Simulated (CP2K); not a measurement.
# PM6 run of CH5AsB (SMILES CB[AsH])

What is the vertical electron affinity of CH5AsB at PM6? 

The calculation is run with CP2K 2026.2.

2 further runs of the same task are left out: 2 set aside as unsound or not needed.

## 1. The system as given

CH5AsB has 8 atoms, charge 0, and is taken as a doublet. As SMILES, `CB[AsH]`. Geometry: a GFN2-xTB relaxation, a rough one for these elements and not checked as a minimum. This is one conformer, not always the lowest.

Bond lengths: C1–B2 1.577 Å, B2–As3 1.970 Å, C1–H4 1.090 Å, C1–H5 1.090 Å, C1–H6 1.093 Å, B2–H7 1.178 Å, As3–H8 1.519 Å. Angles: C1–B2–As3 124.2°, C1–B2–H7 117.4°, As3–B2–H7 118.3°, B2–C1–H4 114.3°, B2–C1–H5 112.6°, B2–C1–H6 109.0°, B2–As3–H8 96.1°, H4–C1–H5 108.0°, H4–C1–H6 106.8°, H5–C1–H6 105.5°.

## 2. A single-point energy at PM6

molecule.xyz

```xyz
8

C     -0.673280     0.536400    -0.333520
B      0.826730     0.124260    -0.074820
As     1.378050    -1.515160     0.868630
H     -1.391490    -0.272580    -0.197260
H     -0.826680     0.959000    -1.326330
H     -0.951490     1.327110     0.367440
H      1.665210     0.862310    -0.450230
H     -0.027070    -2.021340     1.146090
```

calc.inp

```
&GLOBAL
    PROJECT_NAME calc
    RUN_TYPE ENERGY
    PRINT_LEVEL MEDIUM
&END GLOBAL

&FORCE_EVAL
    METHOD Quickstep
    &DFT
        MULTIPLICITY 2
        UKS T
        &QS
            METHOD PM6
            EPS_DEFAULT 1.0E-10
            &SE
                &COULOMB
                    CUTOFF [angstrom] 50
                    RC_RANGE [angstrom] 0
                &END COULOMB
                &EXCHANGE
                    CUTOFF [angstrom] 50
                    RC_RANGE [angstrom] 0
                &END EXCHANGE
            &END SE
        &END QS
        &POISSON
            PERIODIC NONE
            POISSON_SOLVER ANALYTIC
        &END POISSON
        &SCF
            SCF_GUESS ATOMIC
            EPS_SCF 1.0E-06
            MAX_SCF 80
            ADDED_MOS 4
            &DIAGONALIZATION
                ALGORITHM STANDARD
            &END DIAGONALIZATION
            &MIXING
                METHOD DIRECT_P_MIXING
                ALPHA 0.4
            &END MIXING
        &END SCF
        &PRINT
            &MOMENTS
                PERIODIC F
                REFERENCE COM
                MAX_MOMENT 1
            &END MOMENTS
            &MO ON
                ENERGIES T
                OCCUPATION_NUMBERS T
                NDIGITS 6
                &EACH
                    QS_SCF 0
                &END EACH
                ADD_LAST NUMERIC
            &END MO
            &HIRSHFELD OFF
            &END HIRSHFELD
        &END PRINT
    &END DFT
    &SUBSYS
        &CELL
            ABC 15.1 15.3 14.5
            PERIODIC NONE
        &END CELL
        &TOPOLOGY
            COORD_FILE_NAME molecule.xyz
            COORD_FILE_FORMAT XYZ
            &CENTER_COORDINATES
            &END CENTER_COORDINATES
        &END TOPOLOGY
    &END SUBSYS
&END FORCE_EVAL
```

Started as:

```bash
$ OMP_NUM_THREADS=1 cp2k.psmp -i calc.inp > calc.out 2>&1
```

Standard output:

```text
CP2K| version string:                                       CP2K version 2026.2
[...]
 GLOBAL| Method name                                                        CP2K
[...]
 GLOBAL| Run type                                                         ENERGY
[...]
                             - Atoms:                                          8
[...]
                             - Spherical basis functions:                     22
[...]
 Number of electrons:                                                          9
[...]
     1 P_Mix/Diag. 0.40E+00    0.0     0.51843202        -9.4666530102 -9.47E+00
[...]
    19 DIIS/Diag.  0.11E-06    0.0     0.00000038       -13.6798725367 -3.36E-12
  *** SCF run converged in    19 steps ***
  Core-core repulsion energy [eV]:                            672.07812834164577
  Core Hamiltonian energy [eV]:                              -569.07101097845941
  Two-electron integral energy [eV]:                         -950.51076013506270
  Electronic energy [eV]:                                   -1044.32639104599093
  Total energy [eV]:                                         -372.24826270434500
  Atomic reference energy [eV]:                               371.62866205386285
  Heat of formation [kcal/mol]:                               -14.28833156918103
[...]
 SE_DIPOLE| Moment [Debye]          1.04918729      -0.14470332      -0.08509289
 SE_DIPOLE| Derivative [a.u.]       0.00000000       0.00000000       0.00000000
 ENERGY| Total FORCE_EVAL ( QS ) energy [hartree]            -13.679872536679376
[...]
```

It took 0.86 s on 1 thread of Intel Xeon 6975P-C (Granite Rapids), shared host; peak memory 0.19 GiB.

## 3. The singlet anion at the same level

molecule.xyz is that of step 2.

calc.inp

```
&GLOBAL
  PROJECT calc
  RUN_TYPE ENERGY
  PRINT_LEVEL MEDIUM
&END GLOBAL

&FORCE_EVAL
  METHOD QS
  &DFT
    CHARGE -1
    &QS
      METHOD PM6
      EPS_DEFAULT 1.0E-10
      &SE
        &COULOMB
          CUTOFF [angstrom] 50
          RC_RANGE [angstrom] 0
        &END COULOMB
        &EXCHANGE
          CUTOFF [angstrom] 50
          RC_RANGE [angstrom] 0
        &END EXCHANGE
      &END SE
    &END QS
    &POISSON
      PERIODIC NONE
      POISSON_SOLVER ANALYTIC
    &END POISSON
    &SCF
      SCF_GUESS ATOMIC
      EPS_SCF 1.0E-06
      MAX_SCF 150
      &DIAGONALIZATION
        ALGORITHM STANDARD
      &END DIAGONALIZATION
      &MIXING
        METHOD DIRECT_P_MIXING
        ALPHA 0.4
      &END MIXING
    &END SCF
    &PRINT
      &MOMENTS
        PERIODIC F
        REFERENCE COM
        MAX_MOMENT 1
      &END MOMENTS
      &MO ON
        ENERGIES T
        OCCUPATION_NUMBERS T
        NDIGITS 6
        &EACH
          QS_SCF 0
        &END EACH
        ADD_LAST NUMERIC
      &END MO
      &HIRSHFELD OFF
      &END HIRSHFELD
    &END PRINT
  &END DFT
  &SUBSYS
    &CELL
      ABC 15.1 15.3 14.5
      PERIODIC NONE
    &END CELL
    &TOPOLOGY
      COORD_FILE_NAME molecule.xyz
      COORD_FILE_FORMAT XYZ
      &CENTER_COORDINATES
      &END CENTER_COORDINATES
    &END TOPOLOGY
  &END SUBSYS
&END FORCE_EVAL
```

Started as:

```bash
$ OMP_NUM_THREADS=1 cp2k.psmp -i calc.inp -o calc.out
```

Standard output:

```text
CP2K| version string:                                       CP2K version 2026.2
[...]
 GLOBAL| Method name                                                        CP2K
[...]
 GLOBAL| Run type                                                         ENERGY
[...]
                             - Atoms:                                          8
[...]
                             - Spherical basis functions:                     22
[...]
 Number of electrons:                                                         18
[...]
     1 P_Mix/Diag. 0.40E+00    0.0     0.83500474        -8.9880115289 -8.99E+00
[...]
    18 DIIS/Diag.  0.20E-06    0.0     0.00000071       -13.7312924372 -9.90E-12
  *** SCF run converged in    18 steps ***
  Core-core repulsion energy [eV]:                            672.07812834164577
  Core Hamiltonian energy [eV]:                              -591.49597600276502
  Two-electron integral energy [eV]:                         -908.45924338841803
  Electronic energy [eV]:                                   -1045.72559769697409
  Total energy [eV]:                                         -373.64746935532833
  Atomic reference energy [eV]:                               371.62866205386285
  Heat of formation [kcal/mol]:                               -46.55480602735955
[...]
 SE_DIPOLE| Moment [Debye]          0.60820725       1.32631147      -0.88592207
 SE_DIPOLE| Derivative [a.u.]       0.00000000       0.00000000       0.00000000
 ENERGY| Total FORCE_EVAL ( QS ) energy [hartree]            -13.731292437201862
[...]
```

It took 0.87 s on 1 thread of Intel Xeon 6975P-C (Granite Rapids), shared host; peak memory 0.18 GiB.

## 4. What came out

At PM6:

```
                                          quantity           value
                      doublet CH5AsB: total energy    -13.67987 Eh
                     doublet CH5AsB: dipole moment          1.06 D
doublet CH5AsB: HOMO energy (highest over α and β)        -8.96 eV
 doublet CH5AsB: LUMO energy (lowest over α and β)        -1.17 eV
                 doublet CH5AsB: heat of formation  -14.3 kcal/mol
                       singlet anion: total energy    -13.73129 Eh
                        singlet anion: HOMO energy        -1.99 eV
                  singlet anion: heat of formation  -46.6 kcal/mol
 vertical electron affinity (to the singlet anion)        1.399 eV
```

At fixed nuclei the extra electron is bound by 1.40 eV (32 kcal/mol). A minimal valence basis can't be trusted even for the sign of an electron affinity.
